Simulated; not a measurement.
# TiClF3: a trial structure relaxed

The task: take a trial cell of TiClF3 to zero force and stress.

Computed with an electronic-structure code (DFT PBE, scalar-relativistic, plane waves, PAW, unless a step's input says otherwise).

## (1) The structure to begin with

The structure is cubic, space group Pm-3m (No. 221). The conventional cell has a = 4.185 Å, b = 4.185 Å, c = 4.185 Å, α = 90.00°, β = 90.00°, γ = 90.00°. Ti (site symmetry m-3m) is surrounded by 6 F at 2.09 Å. Cl (site symmetry m-3m) is surrounded by 12 F at 2.96 Å. Around F (site symmetry 4/mmm) lie 2 Ti at 2.09 Å.

As a file:

```cif
data_structure
_symmetry_space_group_name_H-M 'P 1'
_symmetry_Int_Tables_number 1
_cell_length_a 4.1852
_cell_length_b 4.1852
_cell_length_c 4.1852
_cell_angle_alpha 90.000
_cell_angle_beta 90.000
_cell_angle_gamma 90.000
_cell_volume 73.31
loop_
_atom_site_label
_atom_site_type_symbol
_atom_site_fract_x
_atom_site_fract_y
_atom_site_fract_z
_atom_site_occupancy
Ti1 Ti 0.50000 0.50000 0.50000 1
Cl1 Cl 0.00000 0.00000 0.00000 1
F1 F 0.50000 0.50000 0.00000 1
F2 F 0.00000 0.50000 0.50000 1
F3 F 0.50000 0.00000 0.50000 1
```

The cell is invented: species swapped into a database cell of NaTaO3 (Pm-3m, No. 221), with Cl on the Na sites, Ti on the Ta sites and F on the O sites. Its size is a rough estimate.

## (2) The guess as it stands, on a coarse mesh

Input file input.yaml:

```yaml
crystal:
  lattice:
    - [4.18516429, 0.0, 0.0]
    - [0.0, 4.18516429, 0.0]
    - [0.0, 0.0, 4.18516429]
  atoms:
    - { symbol: Ti, position: [0.5, 0.5, 0.5], spin: 1.0 }
    - { symbol: Cl, position: [0.0, 0.0, 0.0] }
    - { symbol: F, position: [0.5, 0.5, 0.0] }
    - { symbol: F, position: [0.0, 0.5, 0.5] }
    - { symbol: F, position: [0.5, 0.0, 0.5] }
basis:
  ecutwfc: 420
kpoints:
  mp_grid: { grid: [4, 4, 4] }
hamiltonian:
  xc: pbe
scf:
  occupations: { method: gaussian, width: 0.1 }
  lower_state_search: "off"
output:
  forces: true
  stress: true
  eigenvalues: true
  populations: true
magnetization:
  spin_polarized: true
```

Started as:

```sh
dft run input.yaml --threads 1 --pin off --max-ram 2560MiB --backend cpu --events-out ev --progress --plain --runs-dir out
```

Output, cut to the lines that bear on the results:

```text
[...]
SCF converged after 20 iterations
Magnetization: 0.0000 μB (20.0000 up, 20.0000 down)
Absolute magnetization: 1.3693 μB (∫|ρ↑−ρ↓|, with the PAW one-centre terms)
Spin contamination: 0.3350 ħ² per cell (⟨S²⟩ above its minimum at these occupations)
Per-site moments (μB) at R_I (Å): [(0.5142031958996041, 0.8631901348125001), (-0.5206530840262625, 1.220735195558498), (-0.03546079978728785, 0.8631901348125001), (-0.03546079978728758, 0.8631901348125001), (-0.03546079978728769, 0.8631901348125001)]
Free energy (F): -6007.268606 eV
[...]
E sigma→0 (E₀):  -6007.249016 eV
Entropy (-TS):   -0.039180 eV (-7.836 meV/atom)
Fermi energy:    4.442187 eV
[...]
--- Forces (eV/Å), atoms counted from 1 ---
  atom   1  Ti     0.00000000     0.00000000     0.00000000
  atom   2  Cl    -0.00000000     0.00000000    -0.00000000
  atom   3  F      0.00000000    -0.00000000     0.00000000
  atom   4  F      0.00000000     0.00000000     0.00000000
  atom   5  F     -0.00000000    -0.00000000     0.00000000
[...]
--- Stress (GPa, compression-positive) ---
       -9.971554       0.000000       0.000000
        0.000000      -9.971554       0.000000
        0.000000       0.000000      -9.971554
  P = ⅓ Tr σ = -9.9716 GPa (-99.716 kbar)
--- Band table (eV; the first three rows and the last of 20) ---
  k-point 0 ↑: bands = ["-55.0067", "-31.1228", "-31.1228", "-31.1228", "-18.8640", "-18.5443", "-18.5443", "-7.9407", "-1.0968", "-1.0968", "-1.0968", "0.4235", "0.4235", "0.4235", "0.6449", "0.6449", "0.6449", "4.0752", "4.0752", "4.0752", "4.6242", "4.6242", "4.6242", "5.1648", [...]
--- Löwdin populations: 5 sites ---
  site symbol       q [e]    m [muB]
     0     Ti     10.3735     0.6896
     1     Cl      7.2747    -0.5888
     2      F      7.4196    -0.0367
     3      F      7.4196    -0.0367
     4      F      7.4196    -0.0367
  spilling = 0.002327 (of n_electrons = 40.000000)
```

It took 7.8 s on 1 thread of Arm Neoverse N1, shared host; peak memory 0.32 GiB.

Site by site:

```
atom  moment in the atom's sphere (μB)  Löwdin electrons
 Ti1                              0.51             10.37
 Cl2                             -0.52              7.27
  F3                             -0.04              7.42
  F4                             -0.04              7.42
  F5                             -0.04              7.42
```

Read-out: pressure -10.0 GPa, largest force 0.00 eV/Å, gap on this mesh none (metal). A guess like this is first relaxed loosely on the coarse mesh.

## (3) A loose first relaxation

input.yaml: that of step 2 with these lines changed.

```diff
@@ -27 +27,6 @@
   spin_polarized: true
+relax:
+  adjacent_minimum: "off"
+  f_tol: 0.04
+  max_steps: 70
+  cell: { stress_tol: 0.4 }
```

Started as:

```sh
dft run input.yaml --threads 1 --pin off --max-ram 2560MiB --backend cpu --events-out ev --progress --plain --runs-dir out
```

Output:

```text
Warning: RAYON_NUM_THREADS=1 ignored (pool sized by the plan → 1); use --threads N
Engine: dft, aarch64-unknown-linux-gnu
Pseudopotentials: kind: paw
Pseudopotential: Ti, paw, valence charge 12, recommended cutoff 420 eV (normal), Ti.paw
Pseudopotential: Cl, paw, valence charge 7, recommended cutoff 420 eV (normal), Cl.paw
Pseudopotential: F, paw, valence charge 7, recommended cutoff 420 eV (normal), F.paw
Functional definition: PBE
  parameter kappa = 0.804
  parameter beta = 0.06672455060314922
  exchange = pbe_x(kappa = kappa, mu = beta*pi^2/3)
  correlation = pbe_c(beta = beta)
Crystal: 5 atoms, lattice volume = 73.306 Å³
Basis set: ecut = 420 eV, 1365 PW (Γ), exchange–correlation on 60×60×60 points (8 copies of the dense FFT grid, shifted against one another)
Bands: 26, of which v1, the nominal top of the filled ones, is band 20 counted from 1 (19 counted from 0)
Symmetry: 48 space group operations
Space group: Pm-3m (ITA 221), of the structure as read, at distance tolerance 4.2e-5 Å
Magnetic group: BNS 221.92 (UNI 1594), of the structure as read, at distance tolerance 4.2e-5 Å
k-points: 10 of 64
Non-local potential: Ti, projectors of the file, l = 0: 3, l = 1: 2, l = 2: 3, l = 3: 1
Non-local potential: Cl, projectors of the file, l = 0: 2, l = 1: 2, l = 2: 2
Non-local potential: F, projectors of the file, l = 0: 2, l = 1: 2, l = 2: 1
PAW form: soft (Blöchl's): semilocal exchange-correlation on the pseudo side does not see the compensation charge
PAW one-centre angular grid: Ti, 590 points (default); XC on 64 Gauss nodes
PAW one-centre angular grid: Cl, 110 points (default); XC on 64 Gauss nodes
PAW one-centre angular grid: F, 110 points (default); XC on 64 Gauss nodes
Initial density: superposition of atomic densities (chi_scale 0.1, normalization cell, long waves kept (reshape's long-wave potential 0.02 eV rms))
Starting moments: Σ|m| = 1 μB on 1 of 5 sites
Initial wavefunctions: pseudopotential atomic-orbital guess
Functional: x = pbe(κ = 0.804, μ = 0.2195149727645171), c = pbe(β = 0.06672455060314922)
SCF iter   1: F=—  HF=-6012.805934 eV  |F-HF|=—  |Δ(HF+E_count)|=         —  Δρ=2.12e-1 (↑2.12e-1 ↓1.75e-1)  dr2=1.91e2  dr2_m=3.62e-1  M=1.654 μB ∫|m|=1.823 μB  β_m=1.00  ethr=3.10e-3  ⟨swp⟩=5.5  Hψ=2265  notcnv=0
preconditioner: auto → Kerker (q_TF=auto, 2.466 Å⁻¹)  [metal: Δε(μ)=0.020 eV  Ē_g=8.845 eV  σ=0.100 eV  W_gap=0.11  n_scr=18 (ndim 8)  ℏωp=24.5 eV  f_vac=0.003  D(μ)=10.41/eV (n_scr^D=170)]
spin=Collinear: Kerker preconditioning applied to the charge; magnetization (m = ρ↑ − ρ↓) channel mixes plain (no charge-response kernel on spin).
SCF iter   2: F=—  HF=-6014.263572 eV  |F-HF|=—  |Δ(HF+E_count)|=    1.46e0  Δρ=1.11e-1 (↑1.11e-1 ↓5.43e-2)  dr2=2.35e1  dr2_m=1.06e0  M=0.000 μB ∫|m|=0.070 μB  β_m=0.30  ethr=3.10e-3  ⟨swp⟩=4.0  Hψ=1379  notcnv=0  defer=7
preconditioner: auto → Resta (q_TF=auto, 2.466 Å⁻¹)  ε∞=4.0  [insulator: Δε(μ)=5.427 eV  Ē_g=14.058 eV  σ=0.100 eV  W_gap=1.00  n_scr=18 (ndim 8)  ℏωp=24.5 eV  f_vac=0.000  D(μ)=0.00/eV (n_scr^D=0)  ε∞_Penn≈4.0]
spin=Collinear: Resta preconditioning applied to the charge; magnetization (m = ρ↑ − ρ↓) channel mixes plain (no charge-response kernel on spin).
SCF iter   3: F=—  HF=-6011.008999 eV  |F-HF|=—  |Δ(HF+E_count)|=    3.25e0  Δρ=7.94e-2 (↑7.94e-2 ↓3.69e-2)  dr2=1.44e1  dr2_m=5.22e-1  M=0.000 μB ∫|m|=0.078 μB  β_m=0.30  ethr=3.10e-3  ⟨swp⟩=2.9  Hψ=1234  notcnv=0  defer=20
SCF iter   4: F=—  HF=-6008.754837 eV  |F-HF|=—  |Δ(HF+E_count)|=    2.25e0  Δρ=5.37e-2 (↑5.37e-2 ↓2.40e-2)  dr2=7.70e0  dr2_m=2.53e-1  M=0.000 μB ∫|m|=0.090 μB  β_m=0.30  ethr=3.10e-3  ⟨swp⟩=2.8  Hψ=1111  notcnv=0  defer=20
SCF iter   5: F=—  HF=-6007.314544 eV  |F-HF|=—  |Δ(HF+E_count)|=    1.44e0  Δρ=3.75e-2 (↑3.75e-2 ↓1.92e-2)  dr2=4.17e0  dr2_m=8.99e-2  M=0.548 μB ∫|m|=0.989 μB  β_m=1.00  ethr=3.10e-3  ⟨swp⟩=2.4  Hψ=1101  notcnv=0  defer=20
SCF iter   6: F=—  HF=-6007.272327 eV  |F-HF|=—  |Δ(HF+E_count)|=   4.22e-2  Δρ=2.48e-2 (↑2.48e-2 ↓9.99e-3)  dr2=1.15e0  dr2_m=1.32e-1  M=0.015 μB ∫|m|=0.634 μB  β_m=0.30  ethr=3.10e-3  ⟨swp⟩=2.6  Hψ=778  notcnv=0  defer=7
SCF iter   7: F=—  HF=-6007.492687 eV  |F-HF|=—  |Δ(HF+E_count)|=   2.20e-1  Δρ=7.17e-2 (↑7.17e-2 ↓1.40e-2)  dr2=1.14e1  dr2_m=5.85e-1  M=0.381 μB ∫|m|=2.357 μB  β_m=1.00  ethr=2.88e-3  ⟨swp⟩=1.8  Hψ=660  notcnv=0  defer=10
SCF iter   8: F=—  HF=-6007.158897 eV  |F-HF|=—  |Δ(HF+E_count)|=   3.34e-1  Δρ=1.92e-2 (↑8.44e-3 ↓1.92e-2)  dr2=8.67e-1  dr2_m=5.06e-2  M=-0.000 μB ∫|m|=2.102 μB  β_m=0.30  ethr=2.88e-3  ⟨swp⟩=2.0  Hψ=778  notcnv=0  defer=7
SCF iter   9: F=—  HF=-6007.180510 eV  |F-HF|=—  |Δ(HF+E_count)|=   2.16e-2  Δρ=1.56e-2 (↑1.09e-2 ↓1.56e-2)  dr2=4.26e-2  dr2_m=1.17e-1  M=0.000 μB ∫|m|=1.678 μB  β_m=0.30  ethr=2.17e-3  ⟨swp⟩=1.5  Hψ=629  notcnv=0  defer=7
Mixer restart at iter 9: flushing history
spin-set hold released at iteration 9 (site moments contracting): the magnetisation degrees of freedom join the quasi-Newton model from the next iteration; the mixer history was flushed
SCF iter  10: F=—  HF=-6007.255770 eV  |F-HF|=—  |Δ(HF+E_count)|=   7.53e-2  Δρ=3.78e-2 (↑3.78e-2 ↓1.07e-2)  dr2=1.16e0  dr2_m=3.91e-1  M=-0.000 μB ∫|m|=0.893 μB  β_m=0.30  ethr=1.07e-4  ⟨swp⟩=2.0  Hψ=620  notcnv=0  defer=7
SCF iter  11: F=—  HF=-6007.338015 eV  |F-HF|=—  |Δ(HF+E_count)|=   8.22e-2  Δρ=3.23e-2 (↑3.23e-2 ↓1.11e-2)  dr2=2.70e0  dr2_m=7.88e-2  M=0.000 μB ∫|m|=2.422 μB  β_m=0.05  ethr=1.07e-4  ⟨swp⟩=2.0  Hψ=1057  notcnv=0  defer=7
SCF iter  12: F=—  HF=-6007.249625 eV  |F-HF|=—  |Δ(HF+E_count)|=   8.84e-2  Δρ=7.83e-3 (↑4.31e-3 ↓7.83e-3)  dr2=1.98e-2  dr2_m=2.39e-2  M=0.000 μB ∫|m|=1.550 μB  β_m=0.10  ethr=1.07e-4  ⟨swp⟩=2.0  Hψ=774  notcnv=0  defer=8
SCF iter  13: F=—  HF=-6007.265866 eV  |F-HF|=—  |Δ(HF+E_count)|=   1.62e-2  Δρ=5.92e-3 (↑5.92e-3 ↓3.58e-3)  dr2=1.36e-2  dr2_m=1.49e-2  M=0.000 μB ∫|m|=1.357 μB  β_m=0.45  ethr=4.95e-5  ⟨swp⟩=1.0  Hψ=526  notcnv=0  defer=8
SCF iter  14: F=—  HF=-6007.269647 eV  |F-HF|=—  |Δ(HF+E_count)|=   3.78e-3  Δρ=6.79e-4 (↑3.62e-4 ↓6.79e-4)  dr2=6.46e-4  dr2_m=5.50e-5  M=0.000 μB ∫|m|=1.392 μB  β_m=0.60  ethr=3.41e-5  ⟨swp⟩=1.4  Hψ=540  notcnv=0  defer=8
SCF iter  15: F=—  HF=-6007.269723 eV  |F-HF|=—  |Δ(HF+E_count)|=   7.55e-5  Δρ=9.94e-4 (↑9.94e-4 ↓1.91e-4)  dr2=1.55e-3  dr2_m=2.00e-4  M=0.000 μB ∫|m|=1.349 μB  β_m=0.60  ethr=1.61e-6  ⟨swp⟩=1.5  Hψ=611  notcnv=0  defer=8
SCF iter  16: F=—  HF=-6007.269689 eV  |F-HF|=—  |Δ(HF+E_count)|=   3.39e-5  Δρ=1.99e-4 (↑1.99e-4 ↓2.40e-5)  dr2=5.86e-5  dr2_m=6.35e-6  M=0.000 μB ∫|m|=1.374 μB  β_m=0.70  ethr=1.61e-6  ⟨swp⟩=1.0  Hψ=510  notcnv=0  defer=8
SCF iter  17: F=—  HF=-6007.268606 eV  |F-HF|=—  |Δ(HF+E_count)|=   1.08e-3  Δρ=8.71e-5 (↑8.71e-5 ↓1.91e-5)  dr2=1.35e-5  dr2_m=1.13e-6  M=0.000 μB ∫|m|=1.372 μB  β_m=0.85  ethr=1.47e-7  ⟨swp⟩=2.0  Hψ=710  notcnv=0  defer=8
SCF iter  18: F=—  HF=-6007.268606 eV  |F-HF|=—  |Δ(HF+E_count)|=   5.14e-8  Δρ=8.64e-6 (↑8.64e-6 ↓2.51e-6)  dr2=9.90e-8  dr2_m=1.65e-8  M=0.000 μB ∫|m|=1.370 μB  β_m=0.88  ethr=3.38e-8  ⟨swp⟩=1.0  Hψ=510  notcnv=0  defer=8
SCF iter  19: F=—  HF=-6007.268606 eV  |F-HF|=—  |Δ(HF+E_count)|=   9.49e-9  Δρ=8.12e-6 (↑8.12e-6 ↓9.05e-7)  dr2=1.12e-7  dr2_m=9.97e-9  M=0.000 μB ∫|m|=1.369 μB  β_m=0.88  ethr=2.48e-10  ⟨swp⟩=1.4  Hψ=523  notcnv=0  defer=8
SCF iter  20: F=-6007.268606 eV  HF=-6007.268606 eV  |F-HF|=3.04e-10  |Δ(HF+E_count)|=  8.98e-10  Δρ=6.36e-7 (↑6.36e-7 ↓3.24e-7)  dr2=7.96e-10  dr2_m=6.76e-11  M=0.000 μB ∫|m|=1.370 μB  ethr=2.48e-10  ⟨swp⟩=4.7  Hψ=1558  notcnv=0
SCF 1 converged in 20 iterations: F = -6007.268606 eV  dr2 = 7.96e-10
relax step   1: F+E_penalty+E_count = -6007.26860580 eV  Δ(F+E_penalty+E_count) = +0.000e0 eV  max|allowed force component| = 4.557e-29 eV/Å  Δτ_max = 0.0000 Å  P = -9.972 GPa  Ω = 73.306 Å³  (20 SCF iters, dr2 threshold 1.00e-7 eV, accepted)
[... from here on, the SCF cycles and remarks between the steps are left out ...]
relax step   2: F+E_penalty+E_count = -6007.55947852 eV  Δ(F+E_penalty+E_count) = -2.909e-1 eV  max|allowed force component| = 2.442e-29 eV/Å  Δτ_max = 0.0000 Å  P = -2.769 GPa  Ω = 66.812 Å³  energy of the carried Pulay correction = +2.020e-2 eV  (10 SCF iters, dr2 threshold 5.00e-7 eV, accepted)
relax step   3: F+E_penalty+E_count = -6007.58186437 eV  Δ(F+E_penalty+E_count) = -2.239e-2 eV  max|allowed force component| = 8.309e-30 eV/Å  Δτ_max = 0.0000 Å  P = +0.673 GPa  Ω = 64.614 Å³  energy of the carried Pulay correction = +2.748e-2 eV  (10 SCF iters, dr2 threshold 5.00e-7 eV, accepted)
relax step   4: F+E_penalty+E_count = -6007.58129375 eV  Δ(F+E_penalty+E_count) = +5.706e-4 eV  max|allowed force component| = 5.338e-30 eV/Å  Δτ_max = 0.0000 Å  P = -0.032 GPa  Ω = 65.032 Å³  energy of the carried Pulay correction = +2.607e-2 eV  (8 SCF iters, dr2 threshold 5.00e-7 eV, accepted)
relax step   5: F+E_penalty+E_count = -6007.56847601 eV  Δ(F+E_penalty+E_count) = +1.282e-2 eV  max|allowed force component| = 5.864e-30 eV/Å  Δτ_max = 0.0000 Å  P = -0.496 GPa  Ω = 65.032 Å³  stress off target by 4.96e-1 GPa  SCF on the basis re-selected at this cell (its energy is not comparable with the rows above)  (7 SCF iters)
relax step   6: F+E_penalty+E_count = -6007.56993527 eV  Δ(F+E_penalty+E_count) = -1.459e-3 eV  max|allowed force component| = 7.606e-30 eV/Å  Δτ_max = 0.0000 Å  P = +0.015 GPa  Ω = 64.737 Å³  energy of the carried Pulay correction = +1.014e-3 eV  (8 SCF iters, dr2 threshold 5.00e-7 eV, accepted)
relax step   7: F+E_penalty+E_count = -6007.56879317 eV  Δ(F+E_penalty+E_count) = +1.142e-3 eV  max|allowed force component| = 4.649e-30 eV/Å  Δτ_max = 0.0000 Å  P = -0.008 GPa  Ω = 64.737 Å³  stress off target by 7.96e-3 GPa  SCF on the basis re-selected at this cell (its energy is not comparable with the rows above)  (5 SCF iters)
basis re-selected at this cell: Δ(F+E_penalty+E_count) = +1.142e-3 eV, ΔP = -0.022 GPa vs the last step (what re-selecting the basis moved, of the pressure what is left beyond the Pulay correction that the steps carried, after the strain that the cell walked since its last selection, with what the two solves' SCF thresholds leave and, on support functions, any second-order correction that the steps lacked; it is no measure of the basis error at this ecutwfc). This SCF's stress stands 7.96e-3 GPa from its target on what of the cell is left free (relax.cell.stress_tol is 4.00e-1 GPa) and its largest allowed force component is 4.65e-30 eV/Å (relax.f_tol is 4.00e-2 eV/Å): within both
SCF converged after 5 iterations
Magnetization: 0.0002 μB (20.0001 up, 19.9999 down)
Absolute magnetization: 1.1271 μB (∫|ρ↑−ρ↓|, with the PAW one-centre terms)
Spin contamination: 0.2773 ħ² per cell (⟨S²⟩ above its minimum at these occupations)
Per-site moments (μB) at R_I (Å): [(0.40850511745374996, 0.828153713832455), (-0.4233679298148269, 1.171186213831505), (-0.028570877892703128, 0.828153713832455), (-0.028570877892703492, 0.828153713832455), (-0.028570877892703267, 0.828153713832455)]
Free energy (F): -6007.568793 eV
Harris-Foulkes:  -6007.568793 eV  (|F-HF|=2.20e-10)
Internal energy: -6007.537674 eV  (E = F + TS)
E sigma→0 (E₀):  -6007.553234 eV
Entropy (-TS):   -0.031119 eV (-6.224 meV/atom)
Fermi energy:    6.108325 eV
--- Per-component energies (eV) ---
  E_band       = -356.167030
  E_kinetic    = 1045.483639
  E_local      = -3027.618333  (includes V_loc(G=0)·N_el)
  E_nonlocal   = 252.913360
  E_hartree    = 1140.563583
  E_xc         = -442.016307
  E_vxc        = -548.185263  (∫ρ·V_xc dr)
  E_paw        = -2304.649142  (= ΣΔE_a)
  E_vpaw       = -359.893856  (= ΣTr[D̂ρ^β])
  E_aug_tail   = 0.006499  (compensation charges beyond the density's cutoff)
  E_ewald      = -2672.220974
  E_smearing   = -0.031119  (= −TS)
  E_closure    = 0.000000  (closes the sum)
  Σ components = -6007.568793   (vs F -6007.568793, Δ=0.00e0)
--- Forces (eV/Å), atoms counted from 1 ---
  atom   1  Ti     0.00000000    -0.00000000     0.00000000
  atom   2  Cl     0.00000000     0.00000000    -0.00000000
  atom   3  F      0.00000000     0.00000000    -0.00000000
  atom   4  F     -0.00000000    -0.00000000     0.00000000
  atom   5  F     -0.00000000    -0.00000000     0.00000000
  max |Σ_I F_I| component: 3.05e-30 eV/Å
--- Stress (GPa, compression-positive) ---
       -0.007955       0.000000      -0.000000
        0.000000      -0.007955       0.000000
       -0.000000       0.000000      -0.007955
  P = ⅓ Tr σ = -0.0080 GPa (-0.080 kbar)
--- Band table (eV; the first three rows and the last of 20) ---
  k-point 0 ↑: bands = ["-53.3548", "-29.5068", "-29.5068", "-29.5068", "-17.9876", "-17.5886", "-17.5886", "-6.4069", "-0.1100", "-0.1100", "-0.1100", "1.4926", "1.4926", "1.4926", "1.7105", "1.7105", "1.7105", "5.6674", "5.6674", "5.6674", "6.3290", "6.3290", "6.3290", "7.0372", "7.0372", "12.7094"]
[... 1 line left out ...]
  k-point 2 ↑: bands = ["-53.3537", "-29.5812", "-29.5054", "-29.5054", "-17.8411", "-17.5829", "-17.3551", "-6.4996", "-1.3467", "0.1790", "0.1790", "0.8392", "0.8392", "1.4326", "1.5634", "1.6748", "1.6748", "4.9752", "5.6951", "6.0165", "6.0165", "6.6098", "6.6098", "7.0471", "8.6714", "15.7908"]
[... 1 line left out ...]
--- Relaxed structure (5 steps of the walk, 5 accepted, 2 SCFs on fresh bases) ---
  F+E_penalty+E_count = -6007.56879317 eV   max|allowed force component| = 4.649e-30 eV/Å   (the final SCF, on the basis selected at the relaxed cell)
  cell:  # Å, volume = 64.7368 Å³
    - [4.0152907337331145, -1.905868174133202e-35, -1.6049416203226965e-35]
    - [-2.7584934099296344e-34, 4.0152907337331145, -3.209883240645393e-35]
    - [6.259272319258516e-34, -3.209883240645393e-35, 4.0152907337331145]
  atoms:
    - { symbol: Ti, position: [0.5, 0.5, 0.5] }
    - { symbol: Cl, position: [5.675556402293055e-35, -5.752253110152861e-37, 3.5472227514330346e-36] }
    - { symbol: F, position: [0.5, 0.5, -1.246321507261251e-36] }
    - { symbol: F, position: [-1.2271473302256505e-35, 0.5, 0.5] }
    - { symbol: F, position: [0.5, 3.834835406952131e-37, 0.5] }
--- Löwdin populations: 5 sites ---
  site symbol       q [e]    m [muB]
     0     Ti     10.4169     0.5696
     1     Cl      7.3369    -0.4892
     2      F      7.3842    -0.0291
     3      F      7.3842    -0.0291
     4      F      7.3842    -0.0291
  spilling = 0.002336 (of n_electrons = 40.000000)
```

Wall time 34 s (1 thread of Arm Neoverse N1, shared host); peak memory 0.34 GiB.

Relaxation path:

| step | energy from step 1 (eV/cell) | largest force component (eV/Å) | pressure (GPa) | volume (Å³) |
| --- | --- | --- | --- | --- |
| 1 | 0.0000 | 0.0000 | -9.97 | 73.31 |
| 2 | -0.2909 | 0.0000 | -2.77 | 66.81 |
| 3 | -0.3133 | 0.0000 | 0.67 | 64.61 |
| 4 | -0.3127 | 0.0000 | -0.03 | 65.03 |
| 5 | -0.2999 | 0.0000 | -0.50 | 65.03 |
| 6 | -0.3013 | 0.0000 | 0.01 | 64.74 |
| 7 | -0.3002 | 0.0000 | -0.01 | 64.74 |

Step 1 is the start. Steps 5, 7 each repeat the geometry before them on a plane-wave basis chosen anew, so the energy can jump there without any move.

|  | before | after | change |
| --- | --- | --- | --- |
| a (Å) | 4.185 | 4.015 | -4.1 % |
| b (Å) | 4.185 | 4.015 | -4.1 % |
| c (Å) | 4.185 | 4.015 | -4.1 % |
| volume (Å³/atom) | 14.66 | 12.95 | -11.7 % |
| shortest distance (Å) | 2.093 | 2.008 | -4.1 % |
| space group (0.01 Å) | Pm-3m | Pm-3m | same |

Forces and stress were held to the start's 48 operations: a distortion of lower symmetry was not tested.

Site by site:

```
atom  moment in the atom's sphere (μB)  Löwdin electrons
 Ti1                              0.41             10.42
 Cl2                             -0.42              7.34
  F3                             -0.03              7.38
  F4                             -0.03              7.38
  F5                             -0.03              7.38
```

[end of part 1 of 2]
